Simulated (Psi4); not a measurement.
# BGeH5 (SMILES [BH2][GeH3]): TPSS/aug-cc-pVDZ

What is the vertical electron affinity of BGeH5 at TPSS/aug-cc-pVDZ? 

Program for the calculation: Psi4 1.11.

1 further run of the same task is left out (set aside as unsound or not needed).

## 1. The molecule

BGeH5: 7 atoms, total charge 0, spin state singlet. SMILES: `[BH2][GeH3]`. Geometry: relaxed at PBE0-D4/def2-TZVP.

Bond lengths: B1–Ge2 2.057 Å, B1–H3 1.195 Å, B1–H4 1.194 Å, Ge2–H5 1.542 Å, Ge2–H6 1.542 Å, Ge2–H7 1.538 Å. Angles: B1–Ge2–H5 109.6°, B1–Ge2–H6 109.7°, B1–Ge2–H7 114.9°, Ge2–B1–H3 119.1°, Ge2–B1–H4 122.6°, H5–Ge2–H6 106.6°, H5–Ge2–H7 107.9°, H6–Ge2–H7 107.9°, H3–B1–H4 118.3°.

## 2. Energy and forces at TPSS/aug-cc-pVDZ

File calc.dat:

```
memory 1600 mb

molecule geom {
  0 1
  B
  Ge 1 2.056502
  H 1 1.194776 2 119.14558
  H 1 1.193896 3 118.29707 2 -179.96373
  H 2 1.542128 1 109.60669 4 121.42772
  H 2 1.541956 5 106.56999 1 -118.60438
  H 2 1.537758 6 107.91023 5 115.66202
  symmetry c1
}

set globals {
  puream true
  e_convergence 1e-09
  d_convergence 1e-08
  scf_type pk
  dft_radial_points 99
  dft_spherical_points 590
}

E, wfn = gradient('tpss/aug-cc-pVDZ', return_wfn=True)
oeprop(wfn, 'WIBERG_LOWDIN_INDICES', 'QUADRUPOLE', 'LOWDIN_CHARGES', title='TPSS')
```

Run with:

```console
$ psi4 -i calc.dat -o calc.out -n 1
```

calc.out, cut to the lines that bear on the results:

```text
[...]
  Running in c1 symmetry.
[...]
  Nuclear repulsion =   94.851366970817836
[...]
  Multiplicity = 1
[...]
  Nalpha       = 21
  Nbeta        = 21
[...]
    Number of basis functions: 104
[...]
   @RKS iter   1: -2103.83513863112739   -2.63362e+00   1.28438e-02 DIIS/ADIIS
[...]
   @RKS iter  11: -2104.76624873915489   -2.72848e-12   1.51667e-09 DIIS
[...]
    Orbital Energies [Eh]
    ---------------------
    Doubly Occupied:
       1A   -397.747391     2A    -49.325555     3A    -43.864186
       4A    -43.863991     5A    -43.863632     6A     -6.633039
       7A     -6.040580     8A     -4.227668     9A     -4.227161
      10A     -4.225892    11A     -1.099015    12A     -1.098543
      13A     -1.096906    14A     -1.096170    15A     -1.096077
      16A     -0.527212    17A     -0.448556    18A     -0.337429
      19A     -0.312106    20A     -0.298011    21A     -0.268224
[...]
  @RKS Final Energy: -2104.76624873915489
   => Energetics <=
    Nuclear Repulsion Energy =             94.8513669708178355
    One-Electron Energy =               -3118.3063968849628509
    Two-Electron Energy =                1003.5373060262215859
    DFT Exchange-Correlation Energy =     -84.8485248512314598
    Empirical Dispersion Energy =           0.0000000000000000
    VV10 Nonlocal Energy =                  0.0000000000000000
    Total Energy =                      -2104.7662487391548893
[...]
  -Total Gradient:
     Atom            X                  Y                   Z
    ------   -----------------  -----------------  -----------------
       1       -0.000013778395    -0.000050493868    -0.000902200379
       2       -0.000015393772     0.000811558832     0.000295824964
       3        0.000005547711    -0.003641849413     0.002001357176
       4        0.000002193478     0.003535152249     0.002128847473
       5       -0.001524449060    -0.001165861821    -0.001107105005
       6        0.001541126146    -0.001193074961    -0.001124693558
       7        0.000004940490     0.001705853385    -0.001294461429
[...]
 Multipole Moments:
 ------------------------------------------------------------------------------------
     Multipole            Electronic (a.u.)      Nuclear  (a.u.)        Total (a.u.)
 ------------------------------------------------------------------------------------
 L = 1.  Multiply by 2.5417464519 to convert [e a0] to [Debye]
 Dipole X            :         -0.0028623            0.0025599           -0.0003024
 Dipole Y            :         -0.1720016            0.1668627           -0.0051388
 Dipole Z            :          2.9318854           -3.1152067           -0.1833213
 Magnitude           :                                                    0.1833936
 L = 2.  Multiply by 1.3450342976 to convert [e a0^2] to [Debye ang]
 Quadrupole XX       :        -30.4362278           10.9133009          -19.5229270
 Quadrupole XY       :          0.0029818           -0.0025438            0.0004380
[...]
```

Run time: 82 s. Hardware: 1 thread of Intel Xeon 6975P-C (Granite Rapids), shared host; peak memory 0.88 GiB.

## 3. The doublet anion, same level

File job.in:

```
memory 1.6 GB

molecule {
  -1 2
  B
  Ge 1 2.056502
  H 1 1.194776 2 119.14558
  H 1 1.193896 3 118.29707 2 -179.96373
  H 2 1.542128 1 109.60669 4 121.42772
  H 2 1.541956 5 106.56999 1 -118.60438
  H 2 1.537758 6 107.91023 5 115.66202
  symmetry c1
}

set {
  basis                aug-cc-pVDZ
  reference            uks
  puream               true
  e_convergence        1e-09
  d_convergence        1e-08
  scf_type             pk
  dft_radial_points    99
  dft_spherical_points 590
  maxiter              200
}

gradient("tpss")
```

Run with:

```console
$ psi4 -n 1 job.in job.out
```

job.out, cut to the lines that bear on the results:

```text
[...]
  Running in c1 symmetry.
[...]
  Nuclear repulsion =   94.851366970817836
[...]
  Multiplicity = 2
[...]
  Nalpha       = 22
  Nbeta        = 21
[...]
    Number of basis functions: 104
[...]
   @UKS iter   1: -2103.64017447510014   -2.43865e+00   1.35417e-02 ADIIS/DIIS
[...]
   @UKS iter  14: -2104.78899701063301   -4.09273e-12   9.23134e-09 DIIS
[...]
   @S^2 Observed:                7.540099372E-01
[...]
  @UKS Final Energy: -2104.78899701063301
   => Energetics <=
    Nuclear Repulsion Energy =             94.8513669708178355
    One-Electron Energy =               -3126.7148160502515566
    Two-Electron Energy =                1012.1198568425580788
    DFT Exchange-Correlation Energy =     -85.0454047737571415
    Empirical Dispersion Energy =           0.0000000000000000
    VV10 Nonlocal Energy =                  0.0000000000000000
    Total Energy =                      -2104.7889970106330111
[...]
 Multipole Moments:
 ------------------------------------------------------------------------------------
     Multipole            Electronic (a.u.)      Nuclear  (a.u.)        Total (a.u.)
 ------------------------------------------------------------------------------------
 L = 1.  Multiply by 2.5417464519 to convert [e a0] to [Debye]
 Dipole X            :         -0.0014451            0.0025599            0.0011148
 Dipole Y            :         -0.1473330            0.1668627            0.0195297
 Dipole Z            :          5.1699506           -3.1152067            2.0547439
 Magnitude           :                                                    2.0548370
[...]
  -Total Gradient:
     Atom            X                  Y                   Z
    ------   -----------------  -----------------  -----------------
       1        0.000056707603     0.004069082002    -0.006754434913
       2       -0.000038534571    -0.000347448014     0.032518527720
       3       -0.000002694984    -0.010920435785     0.003412116279
       4       -0.000008322414     0.010280175538     0.004138911563
       5       -0.005504422452    -0.004360107850    -0.012542551551
       6        0.005484911605    -0.004409388166    -0.012507979812
       7        0.000012541849     0.005689311616    -0.008265878314
[...]
```

It took 2.1 min on 1 thread of Intel Xeon 6975P-C (Granite Rapids), shared host; peak memory 0.88 GiB.

## 4. Summary of results

Level: TPSS/aug-cc-pVDZ.

| quantity | value |
| --- | --- |
| singlet BGeH5: total energy | -2104.76625 Eh |
| singlet BGeH5: dipole moment | 0.47 D |
| singlet BGeH5: HOMO energy | -7.30 eV |
| singlet BGeH5: LUMO energy | -3.19 eV |
| singlet BGeH5: HOMO–LUMO gap | 4.11 eV |
| singlet BGeH5: largest force on an atom | 0.214 eV/Å |
| doublet anion: total energy | -2104.78900 Eh |
| doublet anion: HOMO energy (highest over α and β) | 1.91 eV |
| doublet anion: LUMO energy (lowest over α and β) | 2.86 eV |
| doublet anion: ⟨S²⟩ | 0.754 |
| doublet anion: largest force on an atom | 1.672 eV/Å |
| vertical electron affinity (to the doublet anion) | 0.619 eV |

In words: At fixed nuclei the extra electron is bound by 0.62 eV (14.3 kcal/mol). The HOMO (doublet anion) lies at positive energy, 1.91 eV, as semi-local functionals often give for anions; only total energies tell whether the electron is bound.
